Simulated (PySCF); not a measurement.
# C₂H₇GaGe: NMR shifts at several levels of theory, part 2 of 2

PySCF 2.14.0. Atoms count from 0.

**9. Shielding tensors: wB97X-D/pcSseg-2**

What the job is given:

```
{"job": {"kind": "nmr", "xc": "wB97X-D", "basis": "pcSseg-2", "pop": false}, "charge": 0, "multiplicity": 1}
C     -0.027425     0.849714    -1.366232
C      0.113425     0.132759    -0.235320
Ga     1.928292    -0.401642     0.280120
Ge    -1.456792    -0.338072     0.813658
H     -1.003330     1.194136    -1.739852
H      0.833573     1.135846    -1.987053
H      2.193655    -1.247248     1.577941
H      3.098540     0.055888    -0.667674
H     -1.578584    -1.870521     0.930885
H     -2.724551     0.226375     0.138684
H     -1.338501     0.236869     2.239231
```

With the program's defaults for keys left out, this is: GIAO wB97X-D/pcSseg-2 NMR shielding, non-relativistic, gas phase.

The log of the run:

```text
coarse grid: 42496 points
cycle   1  E = -4082.3373687852  dE = -1.186e+00  |g| = 1.414e+00  |ddm| = 2.282e+00
cycle   2  E = -4082.2971728506  dE =  4.020e-02  |g| = 1.583e+00  |ddm| = 7.176e-01
cycle   3  E = -4082.4413134845  dE = -1.441e-01  |g| = 1.363e-01  |ddm| = 3.993e-01
cycle   4  E = -4082.4423147682  dE = -1.001e-03  |g| = 5.603e-02  |ddm| = 5.418e-02
cycle   5  E = -4082.4425390090  dE = -2.242e-04  |g| = 6.501e-03  |ddm| = 1.889e-02
cycle   6  E = -4082.4425507561  dE = -1.175e-05  |g| = 2.913e-03  |ddm| = 1.248e-02
cycle   7  E = -4082.4425529307  dE = -2.175e-06  |g| = 4.908e-04  |ddm| = 2.714e-03
final grid: 86352 points
cycle   8  E = -4082.4424335567  dE = -2.884e-06  |g| = 5.266e-04  |ddm| = 4.853e-03
cycle   9  E = -4082.4424336004  dE = -4.375e-08  |g| = 3.013e-04  |ddm| = 6.583e-04
cycle  10  E = -4082.4424336111  dE = -1.063e-08  |g| = 1.568e-04  |ddm| = 1.984e-04
cycle  11  E = -4082.4424336140  dE = -2.925e-09  |g| = 3.569e-05  |ddm| = 8.363e-05
cycle  12  E = -4082.4424336142  dE = -2.165e-10  |g| = 1.279e-05  |ddm| = 3.098e-05
converged SCF energy = -4082.4424336142

GIAO shielding tensors (ppm)
atom      isotropic    diamagn.    paramagn.     s11        s22        s33       span
  0 C       15.656     250.819    -235.163   -111.221     20.231    137.958    249.179
  1 C       13.682     248.030    -234.348    -96.202    -51.769    189.019    285.221
  2 Ga    1163.063    2639.305   -1476.242   1011.596   1125.547   1352.044    340.448
  3 Ge    1522.071    2755.676   -1233.605   1385.947   1533.507   1646.760    260.812
  4 H       23.870      30.447      -6.577     20.376     22.622     28.611      8.236
  5 H       24.179      30.103      -5.923     20.918     22.614     29.006      8.088
  6 H       25.143      28.479      -3.336     20.515     21.187     33.727     13.212
  7 H       25.370      28.370      -3.000     20.341     21.425     34.343     14.002
  8 H       26.995      28.831      -1.837     21.130     22.671     37.183     16.053
  9 H       27.235      28.839      -1.605     21.468     22.696     37.540     16.072
 10 H       26.997      28.829      -1.832     21.136     22.665     37.189     16.053
```

It took 60 s on 1 thread of Arm Neoverse V1, shared host; peak memory 1.4 GiB.

This run: δ C1 170.7, C0 168.8, Ga2 549, Ge3 -192, H4 7.49, H5 7.18 ppm.

**10. Nuclear shieldings: LC-wPBE/pcSseg-2**

The job, as its differences from that of step 9:

```diff
@@ -1,2 +1,2 @@
-{"job": {"kind": "nmr", "xc": "wB97X-D", "basis": "pcSseg-2", "pop": false}, "charge": 0, "multiplicity": 1}
+{"job": {"kind": "nmr", "xc": "LC-wPBE", "basis": "pcSseg-2", "pop": false}, "charge": 0, "multiplicity": 1}
 C     -0.027425     0.849714    -1.366232
```

With the program's defaults for keys left out, this is: GIAO LC-wPBE/pcSseg-2 NMR shielding, non-relativistic, gas phase.

The log of the run:

```text
coarse grid: 42496 points
cycle   1  E = -4081.6416870905  dE = -1.180e+00  |g| = 1.580e+00  |ddm| = 2.293e+00
cycle   2  E = -4081.6020560288  dE =  3.963e-02  |g| = 1.763e+00  |ddm| = 7.493e-01
cycle   3  E = -4081.7668591127  dE = -1.648e-01  |g| = 1.446e-01  |ddm| = 4.086e-01
cycle   4  E = -4081.7682272952  dE = -1.368e-03  |g| = 6.022e-02  |ddm| = 6.559e-02
cycle   5  E = -4081.7684897013  dE = -2.624e-04  |g| = 1.014e-02  |ddm| = 2.158e-02
cycle   6  E = -4081.7685202879  dE = -3.059e-05  |g| = 2.830e-03  |ddm| = 1.780e-02
cycle   7  E = -4081.7685221344  dE = -1.846e-06  |g| = 6.253e-04  |ddm| = 2.505e-03
final grid: 86352 points
cycle   8  E = -4081.7684514137  dE = -1.577e-07  |g| = 5.536e-04  |ddm| = 1.215e-03
cycle   9  E = -4081.7684514333  dE = -1.967e-08  |g| = 6.711e-04  |ddm| = 5.865e-04
cycle  10  E = -4081.7684514821  dE = -4.877e-08  |g| = 5.818e-05  |ddm| = 2.386e-04
cycle  11  E = -4081.7684514835  dE = -1.432e-09  |g| = 4.685e-05  |ddm| = 9.182e-05
cycle  12  E = -4081.7684514842  dE = -6.567e-10  |g| = 6.635e-06  |ddm| = 6.928e-05
converged SCF energy = -4081.7684514842

GIAO shielding tensors (ppm)
atom      isotropic    diamagn.    paramagn.     s11        s22        s33       span
  0 C       14.258     249.660    -235.402   -120.683     18.902    144.557    265.240
  1 C       18.238     245.212    -226.974    -97.129    -46.824    198.666    295.795
  2 Ga    1173.568    2639.105   -1465.537   1023.429   1146.354   1350.921    327.491
  3 Ge    1535.695    2755.613   -1219.919   1399.949   1548.706   1658.430    258.481
  4 H       23.810      30.271      -6.460     20.121     22.493     28.818      8.697
  5 H       24.068      30.003      -5.934     20.670     22.475     29.060      8.390
  6 H       25.315      28.508      -3.193     20.583     21.364     33.997     13.415
  7 H       25.489      28.395      -2.906     20.510     21.405     34.551     14.041
  8 H       27.032      28.825      -1.793     21.076     22.621     37.398     16.323
  9 H       27.219      28.771      -1.552     21.301     22.628     37.729     16.428
 10 H       27.033      28.823      -1.790     21.081     22.614     37.404     16.323
```

Run time: 75 s. Hardware: 1 thread of Arm Neoverse V1, shared host; peak memory 1.4 GiB.

Key values: δ C0 174.0, C1 170.1, Ga2 537, Ge3 -188, H4 7.51, H5 7.25 ppm.

**11. NMR shieldings: PBE0/6-31G**

The job, as its differences from that of step 10:

```diff
@@ -1,2 +1,2 @@
-{"job": {"kind": "nmr", "xc": "LC-wPBE", "basis": "pcSseg-2", "pop": false}, "charge": 0, "multiplicity": 1}
+{"job": {"kind": "nmr", "xc": "PBE0", "basis": "6-31G", "pop": true}, "charge": 0, "multiplicity": 1}
 C     -0.027425     0.849714    -1.366232
```

Method: GIAO PBE0/6-31G NMR shielding, non-relativistic, gas phase.

The log of the run:

```text
coarse grid: 42496 points
cycle   1  E = -4080.8559039504  dE = -1.012e+00  |g| = 3.015e-01  |ddm| = 3.072e+00
cycle   2  E = -4080.8359138478  dE =  1.999e-02  |g| = 3.963e-01  |ddm| = 7.701e-01
cycle   3  E = -4080.8823607059  dE = -4.645e-02  |g| = 5.163e-02  |ddm| = 5.091e-01
cycle   4  E = -4080.8828756598  dE = -5.150e-04  |g| = 3.172e-02  |ddm| = 7.934e-02
cycle   5  E = -4080.8831592475  dE = -2.836e-04  |g| = 2.708e-03  |ddm| = 3.378e-02
cycle   6  E = -4080.8831619765  dE = -2.729e-06  |g| = 2.626e-04  |ddm| = 5.075e-03
final grid: 86352 points
cycle   7  E = -4080.8831551964  dE = -1.760e-08  |g| = 2.666e-04  |ddm| = 1.016e-03
cycle   8  E = -4080.8831551872  dE =  9.182e-09  |g| = 3.435e-04  |ddm| = 7.275e-04
cycle   9  E = -4080.8831552106  dE = -2.337e-08  |g| = 7.320e-05  |ddm| = 3.764e-04
cycle  10  E = -4080.8831552119  dE = -1.336e-09  |g| = 8.238e-06  |ddm| = 6.803e-05
cycle  11  E = -4080.8831552119  dE = -3.274e-11  |g| = 1.512e-06  |ddm| = 1.533e-05
converged SCF energy = -4080.8831552119

GIAO shielding tensors (ppm)
atom      isotropic    diamagn.    paramagn.     s11        s22        s33       span
  0 C       46.660     256.080    -209.419    -62.717     47.705    154.994    217.712
  1 C       47.299     253.308    -206.009    -48.896     -5.017    195.809    244.705
  2 Ga    1586.871    2632.901   -1046.029   1481.127   1602.136   1677.352    196.225
  3 Ge    1823.784    2749.526    -925.742   1688.004   1860.454   1922.895    234.891
  4 H       25.080      30.643      -5.563     22.162     23.628     29.450      7.287
  5 H       25.201      30.550      -5.348     22.600     23.517     29.487      6.887
  6 H       25.448      29.151      -3.702     20.664     21.540     34.141     13.477
  7 H       25.792      29.253      -3.461     20.136     22.635     34.604     14.468
  8 H       27.913      29.192      -1.280     21.863     23.699     38.175     16.312
  9 H       28.295      29.458      -1.162     22.394     24.040     38.453     16.059
 10 H       27.914      29.192      -1.278     21.869     23.691     38.180     16.311
```

Wall time 8.5 s (1 thread of Arm Neoverse V1, shared host); peak memory 0.63 GiB.

In short: δ C0 152.9, C1 152.2, Ga2 456, Ge3 -128, H4 7.53, H5 7.41 ppm.

**12. Run by run: NMR shifts**

Shifts (ppm) of some atoms, chosen among heavy atoms and hydrogens apart, means over like atoms, with basis size and wall time:

| run | C1 | C0 | H5 | H6 | H8 | Ga2 | Ge3 | functions | time |
| --- | --- | --- | --- | --- | --- | --- | --- | --- | --- |
| PBE0/pcSseg-2 | 170.9 | 167.7 | 7.22 | 6.11 | 4.34 | 529 | -192 | 296 | 43 s |
| mPW1PW91/pcSseg-2 | 170.8 | 167.5 | 7.20 | 6.09 | 4.33 | 525 | -192 | 296 | 43 s |
| WP04/pcSseg-2 | 172.4 | 162.3 | 6.80 | 5.28 | 3.83 | 446 | -182 | 296 | 44 s |
| B97-2/pcSseg-2 | 167.1 | 163.2 | 7.15 | 6.02 | 4.30 | 513 | -191 | 296 | 42 s |
| BHandHLYP/pcSseg-2 | 171.9 | 167.3 | 7.09 | 5.80 | 4.18 | 493 | -184 | 296 | 41 s |
| CAM-B3LYP/pcSseg-2 | 175.3 | 168.8 | 7.10 | 6.12 | 4.29 | 561 | -198 | 296 | 61 s |
| wB97X-D/pcSseg-2 | 170.7 | 168.8 | 7.18 | 6.10 | 4.28 | 549 | -192 | 296 | 60 s |
| LC-wPBE/pcSseg-2 | 170.1 | 174.0 | 7.25 | 5.92 | 4.22 | 537 | -188 | 296 | 75 s |
| PBE0/6-31G | 152.2 | 152.9 | 7.41 | 6.99 | 4.57 | 456 | -128 | 86 | 8.5 s |

**13. What came out**

What follows sums up all 2 parts.

```
                                                              quantity                       value
                                                           point group                          Cs
                                  rotational constants (main isotopes)        5.73, 1.12, 0.95 GHz
                                13C shifts against TMS (PBE0/pcSseg-2)            170.9, 167.7 ppm
1H shifts against TMS (PBE0/pcSseg-2, means over atoms taken as alike)  7.54, 7.22, 6.11, 4.34 ppm
                             71Ga shifts against GaH4- (PBE0/pcSseg-2)                     529 ppm
                             73Ge shifts against GeMe4 (PBE0/pcSseg-2)                    -192 ppm
                                             range of the shift of Ga2              446 to 561 ppm
```

Single values in the summary come from the first sound run of each kind (PBE0/pcSseg-2), which need not be the best level. The start of the PBE0/def2-SVP relaxation was shaken at random by about 0.01 Å, so part of the energy gained, and of the first lengths quoted, undoes that. The optimisation took 5 steps and gained 0.153 eV; among the close pairs (by a distance rule), Ge3–H8 changed most, from 1.500 to 1.542 Å. No frequency check was run at this level, so the end point may be a saddle. At PBE0/pcSseg-2: Shielding is most anisotropic at Ga2 (span 305 ppm, paramagnetic term -1451 ppm). Across the 9 runs the shift of Ga2 moves most, between 446 (WP04/pcSseg-2) and 561 ppm (CAM-B3LYP/pcSseg-2). Part of that comes from the computed reference. Spin-orbit coupling is left out, which matters for shieldings and couplings at and beside the heavy atoms.
